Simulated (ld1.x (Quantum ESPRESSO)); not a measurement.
# Pseudopotential generation for Yb: PAW, PBE

Task: generate the file, and judge it by its errors in other configurations, its logarithmic derivatives, its ghosts and its cutoff.

The numbers are computed with ld1.x (Quantum ESPRESSO) 7.5 (PBE, scalar-relativistic, spin-unpolarised reference atom).

### 1 The atom and the settings

Typed settings, in words:

- element: ytterbium (Yb, Z = 70)
- type: PAW
- frozen core: [Kr] 4d10
- valence charge: 24
- reference configuration: 4f14 5s2 5p6 5d0 6s2 6p0
- partial waves: 5s (bound): rcut 1.70, rcutus 2.15 bohr; 6s (bound): rcut 1.70, rcutus 2.15 bohr; 5p (bound): rcut 2.00, rcutus 2.35 bohr; 6p (bound, empty): rcut 2.00, rcutus 2.35 bohr; 5d (bound, empty): rcut 1.95, rcutus 2.10 bohr; 5d channel at 0.35 Ry: rcut 1.95, rcutus 2.10 bohr; 4f (bound): rcut 0.80, rcutus 1.05 bohr; 4f channel at 0.4 Ry: rcut 0.80, rcutus 1.05 bohr
- local potential: all-electron potential smoothed inside 0.95 bohr (lloc = -1)
- core correction: Bessel-smoothed model core inside 0.90 bohr
- augmentation charge: BESSEL, radius 0.80 bohr

### 2 Generation

Contents of Yb.in:

```
 &input
   title='Yb', zed=70., rel=1, dft='PBE', iswitch=3,
   config='[Xe] 4f14 5d0 6s2 6p0',
   nld=4, rlderiv=2.55, eminld=-6.0, emaxld=5.0, deld=0.02
 /
 &inputp
   pseudotype=3, lpaw=.true., tm=.true., lloc=-1, rcloc=0.95,
   nlcc=.true., new_core_ps=.true., rcore=0.90,
   which_augfun='BESSEL', rmatch_augfun=0.80,
   file_pseudopw='Yb.UPF', file_wfcaegen='ae.wfc', file_wfcncgen='nc.wfc', file_beta='beta', file_chi='chi', file_wfcusgen='us.wfc'
 /
8
5S  1  0   2.00   0.00  1.70  2.15  0.0
6S  2  0   2.00   0.00  1.70  2.15  0.0
5P  2  1   6.00   0.00  2.00  2.35  0.0
6P  3  1   0.00   0.00  2.00  2.35  0.0
5D  3  2   0.00   0.00  1.95  2.10  0.0
5D  3  2   0.00   0.35  1.95  2.10  0.0
4F  4  3  14.00   0.00  0.80  1.05  0.0
4F  4  3   0.00   0.40  0.80  1.05  0.0
 &test
   configts(1)='4f14 5s2 5p6 5d0 6s2 6p0'
 /
```

On the command line:

```bash
$ ld1.x < Yb.in > Yb.out
```

The output, Yb.out (without the banner and most projector matrices):

```text
     Program LD1 v.7.5
     --------------------------- All-electron run ----------------------------

     Yb
     scalar relativistic calculation

     atomic number is 70.00
     dft =PBE   lsd =0 sic =0 latt =0  beta=0.20 tr2=1.0E-14
     Exchange-correlation= PBE
                           (   1   4   3   4   0   0   0)
     mesh =1269 r(mesh) =  99.63413 a.u. xmin = -7.00 dx = 0.01250
     1 Ry =  13.60569312 eV, c = 137.03599908

     n l     nl                  e(Ry)          e(Ha)          e(eV)
     1 0     1S 1( 2.00)     -4501.4844     -2250.7422    -61245.8154
     2 0     2S 1( 2.00)      -762.6556      -381.3278    -10376.4579
     2 1     2P 1( 6.00)      -672.0889      -336.0445     -9144.2359
     3 0     3S 1( 2.00)      -171.9014       -85.9507     -2338.8370
     3 1     3P 1( 6.00)      -144.6057       -72.3028     -1967.4603
     4 0     4S 1( 2.00)       -33.8182       -16.9091      -460.1197
     4 1     4P 1( 6.00)       -24.8609       -12.4305      -338.2503
     3 2     3D 1(10.00)      -111.3992       -55.6996     -1515.6638
     5 0     5S 1( 2.00)        -4.0368        -2.0184       -54.9231
     5 1     5P 1( 6.00)        -2.0154        -1.0077       -27.4211
     4 2     4D 1(10.00)       -13.0777        -6.5388      -177.9311
     4 3     4F 1(14.00)        -0.2214        -0.1107        -3.0118
     5 2     5D 1( 0.00)        -0.0489        -0.0245        -0.6658
     6 0     6S 1( 2.00)        -0.2880        -0.1440        -3.9184
     6 1     6P 1( 0.00)        -0.0813        -0.0406        -1.1057

     final scf error:  2.3E-15 reached in  38 iterations

     Etot =  -28119.618122 Ry,  -14059.809061 Ha, -382586.894903 eV

     Ekin =   30648.268580 Ry,   15324.134290 Ha,  416990.937056 eV
     Encl =  -69224.606105 Ry,  -34612.303052 Ha, -941848.747218 eV
     Eh   =   11042.278697 Ry,    5521.139348 Ha,  150237.855324 eV
     Exc  =    -585.559294 Ry,    -292.779647 Ha,   -7966.940066 eV

     normalization and overlap integrals

     s(1S/1S) =  1.000000  <r> =   0.0197  <r2> =    0.0005  r(max) =   0.0123
     s(2S/2S) =  1.000000  <r> =   0.0833  <r2> =    0.0082  r(max) =   0.0708
     s(2P/2P) =  1.000000  <r> =   0.0741  <r2> =    0.0067  r(max) =   0.0572
     s(3S/3S) =  1.000000  <r> =   0.2167  <r2> =    0.0537  r(max) =   0.1997
     s(3P/3P) =  1.000000  <r> =   0.2162  <r2> =    0.0542  r(max) =   0.1972
     s(4S/4S) =  1.000000  <r> =   0.4879  <r2> =    0.2688  r(max) =   0.4557
     s(4P/4P) =  1.000000  <r> =   0.5182  <r2> =    0.3057  r(max) =   0.4790
     s(3D/3D) =  1.000000  <r> =   0.1961  <r2> =    0.0451  r(max) =   0.1595
     s(5S/5S) =  1.000000  <r> =   1.2082  <r2> =    1.6466  r(max) =   1.0661
     s(5P/5P) =  1.000000  <r> =   1.4508  <r2> =    2.4071  r(max) =   1.2386
     s(4D/4D) =  1.000000  <r> =   0.5600  <r2> =    0.3644  r(max) =   0.4912
     s(4F/4F) =  1.000001  <r> =   0.7913  <r2> =    0.8865  r(max) =   0.4851
     s(5D/5D) =  1.000000  <r> =   3.9147  <r2> =   20.6167  r(max) =   2.1202
     s(6S/6S) =  1.000000  <r> =   3.9257  <r2> =   17.6385  r(max) =   3.2838
     s(6P/6P) =  1.000000  <r> =   5.8547  <r2> =   39.8916  r(max) =   4.6600

     ------------------------ End of All-electron run ------------------------

     --------------------- Generating PAW atomic setup --------------------

      Generating local potential from pseudized AE potential:
      Matching radius rcloc =   0.9500

      Local pseudo, rcloc= 0.953 Estimated cut-off energy=    27.42 Ry

      Computing core charge for nlcc:

       r > 0.91 : true rho core
      Core charge pseudized with two Bessel functions
      Integrated core pseudo-charge :  17.67
      Wfc-us  5S rcutus= 2.174  Estimated cut-off energy=    11.95 Ry
      Wfc-us  6S rcutus= 2.174  Estimated cut-off energy=    24.34 Ry
      Wfc-us  5P rcutus= 2.343  Estimated cut-off energy=    15.53 Ry
      Wfc-us  6P rcutus= 2.343  Estimated cut-off energy=    28.75 Ry
      Wfc-us  5D rcutus= 2.120  Estimated cut-off energy=    24.65 Ry
      Wfc-us  5D rcutus= 2.120  Estimated cut-off energy=    25.53 Ry
      Wfc-us  4F rcutus= 1.053  Estimated cut-off energy=   142.54 Ry
      Wfc-us  4F rcutus= 1.053  Estimated cut-off energy=   148.32 Ry

     Required augmentation: BESSEL   radius:    0.800000
     Suggested rho cutoff for augmentation: 235.76 Ry

     Estimated PAW energy =-1011.418051 Ryd

     The PAW screened D coefficients
    13.44793    10.20689     0.00000     0.00000     0.00000     0.00000
     0.00000     0.00000
    10.20689     6.86743     0.00000     0.00000     0.00000     0.00000
     0.00000     0.00000
     0.00000     0.00000     1.54566     1.47770     0.00000     0.00000
     0.00000     0.00000
     0.00000     0.00000     1.47770     0.79380     0.00000     0.00000
     0.00000     0.00000
     0.00000     0.00000     0.00000     0.00000     0.18802     0.21407
     0.00000     0.00000
     0.00000     0.00000     0.00000     0.00000     0.21407     0.24484
     0.00000     0.00000
     0.00000     0.00000     0.00000     0.00000     0.00000     0.00000
    -2.98948    -1.62370
     0.00000     0.00000     0.00000     0.00000     0.00000     0.00000
    -1.62370    -0.87548

     The PAW descreened D coefficients (US)
     2.51183    -9.42344     0.00000     0.00000     0.00000     0.00000
     0.00000     0.00000
    -9.42344    -7.04232     0.00000     0.00000     0.00000     0.00000
     0.00000     0.00000
     0.00000     0.00000    13.24390    -4.66120     0.00000     0.00000
     0.00000     0.00000
     0.00000     0.00000    -4.66120    -3.72730     0.00000     0.00000
     0.00000     0.00000
     0.00000     0.00000     0.00000     0.00000     0.01205     0.10361
     0.00000     0.00000
     0.00000     0.00000     0.00000     0.00000     0.10361     0.21660
     0.00000     0.00000
     0.00000     0.00000     0.00000     0.00000     0.00000     0.00000
    20.57245    12.15386
     0.00000     0.00000     0.00000     0.00000     0.00000     0.00000
    12.15386     7.18233

     ------------------- End of pseudopotential generation -------------------

     [... the all-electron block is printed once more ...]


     Computing logarithmic derivative in   2.54155
     Computing logarithmic derivative in   2.54155
     Computing the partial wave expansion
     R is outside the sphere for l=    0 j= 0.00
     R is outside the sphere for l=    0 j= 0.00
     R is outside the sphere for l=    1 j= 0.00
     R is outside the sphere for l=    1 j= 0.00
     R is outside the sphere for l=    2 j= 0.00
     R is outside the sphere for l=    2 j= 0.00
     R is outside the sphere for l=    3 j= 0.00
     R is outside the sphere for l=    3 j= 0.00

     ---------------------- Testing the pseudopotential ----------------------

     Yb
     scalar relativistic calculation

     atomic number is 70.00   valence charge is 24.00
     dft = SLA  PW   PBX  PBC   lsd =0 sic =0 latt =0  beta=0.20 tr2=1.0E-14
     mesh =1269 r(mesh) =  99.63413 xmin = -7.00 dx = 0.01250

     n l     nl             e AE (Ry)        e PS (Ry)    De AE-PS (Ry)
     4 3     4F   1(14.00)       -0.22136       -0.22179        0.00043
     1 0     5S   1( 2.00)       -4.03678       -4.03711        0.00033
     2 1     5P   1( 6.00)       -2.01541       -2.01570        0.00029
     3 2     5D   1( 0.00)       -0.04894       -0.04907        0.00013
     2 0     6S   1( 2.00)       -0.28800       -0.28810        0.00011
     3 1     6P   1( 0.00)       -0.08127       -0.08134        0.00007

     eps = 7.7E-15  iter = 14

     Etot =  -28119.618122 Ry,  -14059.809061 Ha, -382586.894903 eV
     Etotps = -1011.417983 Ry,    -505.708991 Ha,  -13761.042693 eV

     Ekin =     892.289750 Ry,     446.144875 Ha,   12140.220511 eV
     Encl =   -1797.773750 Ry,    -898.886875 Ha,  -24459.957944 eV
     Ehrt =     479.624486 Ry,     239.812243 Ha,    6525.623569 eV
     Ecxc =    -585.558469 Ry,    -292.779234 Ha,   -7966.928830 eV
     (Ecc =     -58.842782 Ry,     -29.421391 Ha,    -800.596835 eV)

     ---------------------- End of pseudopotential test ----------------------
```

Wall time 4.1 s (1 thread of Neoverse-V1, shared host). This counts the later configuration tests of the new file too.

All-electron and pseudo partial waves u(r) = r·R(r), from the program's wave files:

| r (bohr) | 4f AE | 4f PS | 6p AE | 6p PS |
| --- | --- | --- | --- | --- |
| 0.118 | 0.1804 | 0.0032 | 0.0444 | 0.0128 |
| 0.235 | 0.6863 | 0.0443 | 0.0120 | 0.0488 |
| 0.353 | 1.0406 | 0.1805 | -0.0845 | 0.1032 |
| 0.470 | 1.1484 | 0.4140 | -0.0817 | 0.1670 |
| 0.588 | 1.1075 | 0.6697 | -0.0165 | 0.2320 |
| 0.705 | 1.0059 | 0.8336 | 0.0583 | 0.2880 |
| 0.822 | 0.8890 | 0.8554 | 0.1176 | 0.3279 |
| 0.940 | 0.7756 | 0.7751 | 0.1544 | 0.3469 |
| 1.058 | 0.6738 | 0.6738 | 0.1691 | 0.3428 |
| 1.175 | 0.5857 | 0.5857 | 0.1660 | 0.3172 |
| 1.292 | 0.5098 | 0.5098 | 0.1494 | 0.2741 |
| 1.410 | 0.4443 | 0.4443 | 0.1233 | 0.2187 |
| 1.528 | 0.3883 | 0.3883 | 0.0908 | 0.1576 |
| 1.645 | 0.3409 | 0.3409 | 0.0549 | 0.0968 |
| 1.763 | 0.3000 | 0.3000 | 0.0169 | 0.0394 |
| 1.880 | 0.2652 | 0.2652 | -0.0213 | -0.0114 |
| 1.998 | 0.2350 | 0.2350 | -0.0594 | -0.0563 |
| 2.115 | 0.2091 | 0.2091 | -0.0961 | -0.0956 |
| 2.232 | 0.1867 | 0.1867 | -0.1312 | -0.1312 |
| 2.350 | 0.1671 | 0.1671 | -0.1648 | -0.1648 |
| 2.468 | 0.1501 | 0.1501 | -0.1965 | -0.1965 |
| 2.585 | 0.1353 | 0.1353 | -0.2258 | -0.2258 |
| 2.702 | 0.1223 | 0.1223 | -0.2531 | -0.2531 |
| 2.820 | 0.1108 | 0.1108 | -0.2786 | -0.2786 |
| 2.938 | 0.1006 | 0.1006 | -0.3021 | -0.3021 |
| 3.055 | 0.0917 | 0.0917 | -0.3235 | -0.3235 |

### 3 Testing the new file in other configurations

Contents of Yb.test.in:

```
 &input
   title='Yb', zed=70., rel=1, dft='PBE', iswitch=2,
   config='[Xe] 4f14 5d0 6s2 6p0'
 /
 &test
   file_pseudo='Yb.UPF', nconf=8,
   configts(1)='4f14 5s2 5p6 5d0 6s2 6p0',
   configts(2)='4f14 5s2 5p6 5d0 6s1 6p0',
   configts(3)='4f14 5s2 5p6 5d0 6s0 6p0',
   configts(4)='4f13 5s2 5p6 5d0 6s0 6p0',
   configts(5)='4f14 5s2 5p6 5d0 6s0 6p1',
   configts(6)='4f14 5s2 5p6 5d0 6s1.5 6p0',
   configts(7)='4f13 5s2 5p6 5d1 6s2 6p0',
   configts(8)='4f14 5s2 5p6 5d0.5 6s1.5 6p0'
 /
```

On the command line:

```bash
$ ld1.x < Yb.test.in > Yb.test.out
```

Yb.test.out, the pseudopotential blocks, each with the warnings that came before it:

```text
     ---------------------- Testing the pseudopotential ----------------------

     Yb
     scalar relativistic calculation

     atomic number is 70.00   valence charge is 24.00
     dft =SLA  PW   PBX  PBC   lsd =0 sic =0 latt =0  beta=0.20 tr2=1.0E-14
     mesh =1269 r(mesh) =  99.63413 xmin = -7.00 dx = 0.01250

     n l     nl             e AE (Ry)        e PS (Ry)    De AE-PS (Ry)
     4 3     4F   1(14.00)       -0.22136       -0.22179        0.00043
     1 0     5S   1( 2.00)       -4.03678       -4.03711        0.00033
     2 1     5P   1( 6.00)       -2.01541       -2.01570        0.00029
     3 2     5D   1( 0.00)       -0.04894       -0.04907        0.00013
     2 0     6S   1( 2.00)       -0.28800       -0.28810        0.00011
     3 1     6P   1( 0.00)       -0.08127       -0.08134        0.00007

     eps = 7.8E-15  iter = 14

     Etot =  -28119.618122 Ry,  -14059.809061 Ha, -382586.894904 eV
     Etotps = -1011.417983 Ry,    -505.708991 Ha,  -13761.042694 eV

     Ekin =     892.289749 Ry,     446.144875 Ha,   12140.220508 eV
     Encl =   -1797.773750 Ry,    -898.886875 Ha,  -24459.957941 eV
     Ehrt =     479.624486 Ry,     239.812243 Ha,    6525.623570 eV
     Ecxc =    -585.558469 Ry,    -292.779234 Ha,   -7966.928830 eV
     (Ecc =     -58.842782 Ry,     -29.421391 Ha,    -800.596835 eV)

     ---------------------- End of pseudopotential test ----------------------

     ---------------------- Testing the pseudopotential ----------------------

     Yb
     [...]
     n l     nl             e AE (Ry)        e PS (Ry)    De AE-PS (Ry)
     4 3     4F   1(14.00)       -0.71593       -0.71113       -0.00479
     1 0     5S   1( 2.00)       -4.53711       -4.53720        0.00009
     2 1     5P   1( 6.00)       -2.51482       -2.51477       -0.00005
     3 2     5D   1( 0.00)       -0.47471       -0.47472        0.00001
     2 0     6S   1( 1.00)       -0.68165       -0.68245        0.00079
     3 1     6P   1( 0.00)       -0.40642       -0.40230       -0.00413

     eps = 8.0E-15  iter = 24

     Etot =  -28119.138079 Ry,  -14059.569039 Ha, -382580.363581 eV
     Etotps = -1010.937302 Ry,    -505.468651 Ha,  -13754.502704 eV
     dEtot_ae =       0.480043 Ry
     dEtot_ps =       0.480680 Ry,   Delta E=      -0.000637 Ry

     [...]
     ---------------------- End of pseudopotential test ----------------------

     ---------------------- Testing the pseudopotential ----------------------

     Yb
     [...]
     n l     nl             e AE (Ry)        e PS (Ry)    De AE-PS (Ry)
     4 3     4F   1(14.00)       -1.29606       -1.27985       -0.01622  !
     1 0     5S   1( 2.00)       -5.12455       -5.12163       -0.00292
     2 1     5P   1( 6.00)       -3.09810       -3.09588       -0.00222
     3 2     5D   1( 0.00)       -0.98342       -0.98259       -0.00082
     2 0     6S   1( 0.00)       -1.12126       -1.12232        0.00105
     3 1     6P   1( 0.00)       -0.76823       -0.73430       -0.03393  !

     eps = 1.7E-15  iter = 25

     Etot =  -28118.238053 Ry,  -14059.119027 Ha, -382568.118113 eV
     Etotps = -1010.035789 Ry,    -505.017895 Ha,  -13742.236992 eV
     dEtot_ae =       1.380069 Ry
     dEtot_ps =       1.382194 Ry,   Delta E=      -0.002125 Ry

     [...]
     ---------------------- End of pseudopotential test ----------------------

     BEWARE! Errors in PS-KS equations
     Warning: n=1, l=0 expected 0 nodes, found 1
     Warning: n=2, l=0 expected 1 nodes, found 5
     Warning: n=2, l=1 expected 0 nodes, found 1
     ---------------------- Testing the pseudopotential ----------------------

     Yb
     [...]
     n l     nl             e AE (Ry)        e PS (Ry)    De AE-PS (Ry)
     4 3     4F   1(13.00)       -2.64555       -0.24565       -2.39991  !
     1 0     5S   1( 2.00)       -6.30397       -0.62883       -5.67514  !
     2 1     5P   1( 6.00)       -4.19685       -1.47979       -2.71707  !
     3 2     5D   1( 0.00)       -1.84198       -1.84198        0.00000
     2 0     6S   1( 0.00)       -1.78208       -1.78208        0.00000
     3 1     6P   1( 0.00)       -1.32428       -1.32428        0.00000

     eps = 1.5E-15  iter = 19

     Etot =  -28116.284060 Ry,  -14058.142030 Ha, -382541.532677 eV
     Etotps =  -528.530293 Ry,    -264.265147 Ha,   -7191.020974 eV
     dEtot_ae =       3.334062 Ry
     dEtot_ps =     482.887690 Ry,   Delta E=    -479.553628 Ry

     [...]
     ---------------------- End of pseudopotential test ----------------------

     ---------------------- Testing the pseudopotential ----------------------

     Yb
     [...]
     n l     nl             e AE (Ry)        e PS (Ry)    De AE-PS (Ry)
     4 3     4F   1(14.00)       -0.82539       -0.83595        0.01056  !
     1 0     5S   1( 2.00)       -4.65066       -4.68135        0.03069  !
     2 1     5P   1( 6.00)       -2.62632       -2.64866        0.02235  !
     3 2     5D   1( 0.00)       -0.55669       -0.57354        0.01685  !
     2 0     6S   1( 0.00)       -0.74517       -0.76105        0.01588  !
     3 1     6P   1( 1.00)       -0.46383       -0.46757        0.00374

     eps = 7.6E-15  iter = 25

     Etot =  -28118.859649 Ry,  -14059.429825 Ha, -382576.575353 eV
     Etotps = -1010.650327 Ry,    -505.325164 Ha,  -13750.598205 eV
     dEtot_ae =       0.758473 Ry
     dEtot_ps =       0.767656 Ry,   Delta E=      -0.009183 Ry

     [...]
     ---------------------- End of pseudopotential test ----------------------

     ---------------------- Testing the pseudopotential ----------------------

     Yb
     [...]
     n l     nl             e AE (Ry)        e PS (Ry)    De AE-PS (Ry)
     4 3     4F   1(14.00)       -0.45670       -0.45488       -0.00181
     1 0     5S   1( 2.00)       -4.27474       -4.27496        0.00022
     2 1     5P   1( 6.00)       -2.25320       -2.25331        0.00011
     3 2     5D   1( 0.00)       -0.24924       -0.24928        0.00004
     2 0     6S   1( 1.50)       -0.47802       -0.47837        0.00035
     3 1     6P   1( 0.00)       -0.23627       -0.23564       -0.00063

     eps = 5.7E-15  iter = 23

     Etot =  -28119.427341 Ry,  -14059.713670 Ha, -382584.299194 eV
     Etotps = -1011.226983 Ry,    -505.613492 Ha,  -13758.444010 eV
     dEtot_ae =       0.190781 Ry
     dEtot_ps =       0.191000 Ry,   Delta E=      -0.000219 Ry

     [...]
     ---------------------- End of pseudopotential test ----------------------
```

3 tests gave no usable energy difference (4f13 5s2 5p6 5d0 6s0 6p0; 4f13 5s2 5p6 5d1 6s2 6p0; 4f14 5s2 5p6 5d0.5 6s1.5 6p0); the test run stopped with "negative rho".

Excitation and ionisation energies from 4f14 5s2 5p6 5d0 6s2 6p0, with the error of the potential.

```tsv
valence configuration	charge	ΔE all-electron (eV)	error AE − PS (meV)
4f14 5s2 5p6 5d0 6s1 6p0	+1	6.531	-8.7
4f14 5s2 5p6 5d0 6s0 6p0	+2	18.777	-29
4f14 5s2 5p6 5d0 6s0 6p1	+1	10.320	-125
4f14 5s2 5p6 5d0 6s1.5 6p0	+0.5	2.596	-3.0
```

### 4 Scattering by logarithmic derivatives

Taken from the files of the generation run. The phase is arctan(r·u′/u) with u = r·R, unwrapped, with energies in Ry. A pole is an energy at which the radial function vanishes at the test radius. The pseudo phase is shifted by a multiple of π to meet the all-electron one at the reference energy. Levels narrower than the energy grid can be missing from the poles. Left out: s, p, where the overlap operator is not positive , so their phases aren't trusted. The last column is the largest difference on the grid between −1 and +1 Ry.

| channel | radius (bohr) | reference (Ry) | poles AE | poles PS | window around the reference with phases within 0.05 rad (Ry) | largest difference near zero (rad) |
| --- | --- | --- | --- | --- | --- | --- |
| d | 2.54 | -0.05 | 1.25 | 1.25 | below 3.5 | 0.001 |
| f | 2.54 | -0.22 | -0.18, 4.81 | -0.18, 4.81 | the whole range | 0.006 |

Phases (rad) along the scan:

| E (Ry) | f AE | f PS | d AE | d PS |
| --- | --- | --- | --- | --- |
| -6.00 | 1.422 | 1.422 | 1.408 | 1.408 |
| -5.48 | 1.416 | 1.416 | 1.400 | 1.400 |
| -4.96 | 1.409 | 1.409 | 1.391 | 1.391 |
| -4.44 | 1.402 | 1.402 | 1.380 | 1.380 |
| -3.92 | 1.393 | 1.393 | 1.367 | 1.367 |
| -3.40 | 1.383 | 1.383 | 1.350 | 1.350 |
| -2.88 | 1.371 | 1.371 | 1.329 | 1.329 |
| -2.36 | 1.356 | 1.356 | 1.299 | 1.299 |
| -1.84 | 1.337 | 1.337 | 1.256 | 1.256 |
| -1.32 | 1.311 | 1.310 | 1.182 | 1.182 |
| -0.80 | 1.266 | 1.266 | 1.024 | 1.024 |
| -0.28 | 0.704 | 0.697 | 0.472 | 0.472 |
| 0.24 | -1.880 | -1.880 | -0.963 | -0.963 |
| 0.76 | -1.987 | -1.987 | -1.423 | -1.423 |
| 1.28 | -2.156 | -2.156 | -1.577 | -1.577 |
| 1.80 | -2.554 | -2.555 | -1.667 | -1.668 |
| 2.32 | -3.503 | -3.506 | -1.745 | -1.748 |
| 2.84 | -4.204 | -4.205 | -1.836 | -1.845 |
| 3.36 | -4.466 | -4.467 | -1.980 | -2.011 |
| 3.88 | -4.591 | -4.591 | -2.297 | -2.461 |
| 4.40 | -4.667 | -4.668 | -3.176 | -3.693 |
| 4.92 | -4.723 | -4.724 | -4.051 | -4.326 |

### 5 Cutoff and ghost test in a Bessel basis

This step uses the generator's waves and projectors in a separate script. Basis: spherical Bessel functions vanishing at 20 bohr, q² up to the cutoff; potential fixed at the reference.

No cutoffs are read. The overlap operator is not positive in s, p (lowest eigenvalue -0.637), so the test is not defined there. The ghost test is not conclusive.

### 6 Results

| quantity | value |
| --- | --- |
| cutoffs | not determined |
| bound ghosts | not determined |
| largest test error (AE − PS) | -125 meV, for 4f14 5s2 5p6 5d0 6s0 6p1 (3 tests unsolved) |
| largest phase difference near zero energy, channels read | 0.006 rad |
| lowest eigenvalue of the overlap (Bessel basis) | -0.637 (p) |

**Reading.** The overlap operator is not positive definite in s, p, so a plane-wave run would break down once the basis is large enough. By total energies transferability is poor: the largest error is 125 meV on 10.3 eV, for 4f14 5s2 5p6 5d0 6s0 6p1. The test run broke off, so later configurations gave nothing; the verdict rests on few tests. No cutoffs are read. Ghosts could not be judged. Near zero energy the phases of the channels with partial waves that could be evaluated agree within 0.006 rad. All of this concerns the isolated atom, not yet a solid.
